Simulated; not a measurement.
What does this script print? It uses the program's Python interface.

Contents of `c2h3nse.xyz`:
```text
7

N    -0.05770    1.07240    0.67730
C     0.11050    0.03000   -0.22870
C    -0.08770   -1.38420   -0.50610
Se    0.87540   -0.49080   -1.81540
H    -0.59670    0.94850    1.55340
H     0.22460    2.09050    0.41390
H    -0.40730   -2.33440   -0.14000
```

`run_bde.py`:
```python
"""X-H bond energies of C2H3NSe without relaxation."""

import dft as az

BASIS_SET = "def2-SVPD"
FUNCTIONAL = "hf"


def single_point(molecule, charge=0, unpaired=0):
    calc = molecule.calculation().basis(gaussian=BASIS_SET).functional(FUNCTIONAL)
    if charge:
        calc = calc.charge(charge)
    if unpaired:
        calc = calc.spin("collinear", total=unpaired)
    return calc.run(threads=1).report["free_energy_ev"]

def without(molecule, index):
    rest = az.Crystal.molecule()
    for i, site in enumerate(molecule.cartesian_sites):
        if i != index:
            rest = rest.atom(site.symbol, site.position_ang)
    return rest

c2h3nse = az.Crystal.molecule_from_extxyz("c2h3nse.xyz")

whole = single_point(c2h3nse, 0)
hydrogen = single_point(az.Crystal.molecule().atom("H", (0, 0, 0)), 0, 1)
print(f"E(molecule) = {whole:.5f} eV, E(H) = {hydrogen:.5f} eV")
for index in [5, 6]:
    radical = single_point(without(c2h3nse, index), 0, 1)
    print(f"H{index}: homolysis {(radical + hydrogen - whole):.3f} eV")
```

`python run_bde.py` gives:
```text
E(molecule) = -68878.33070 eV, E(H) = -13.58606 eV
H5: homolysis 2.136 eV
H6: homolysis 2.752 eV
```

What to keep in mind:
- Total energies depend on the basis set; only differences at equal settings carry meaning.
- The geometry is a force-field or estimated start, not a minimum of this method, and the basis set is short of its limit. All parts are taken at fixed geometry, without zero-point energy.
- The expectation value of S² is noticeably off S(S+1) in at least one run, so that state is spin-contaminated.
- Hartree-Fock leaves correlation out, so bond, atomisation and ionisation energies come out well too low.
- The spin-orbit lowering of heavy atoms is left out.
- Run time: 10 s on 1 thread of AMD EPYC 9R45 96-Core Processor (Zen 5) (shared host), peak memory 0.38 GiB.
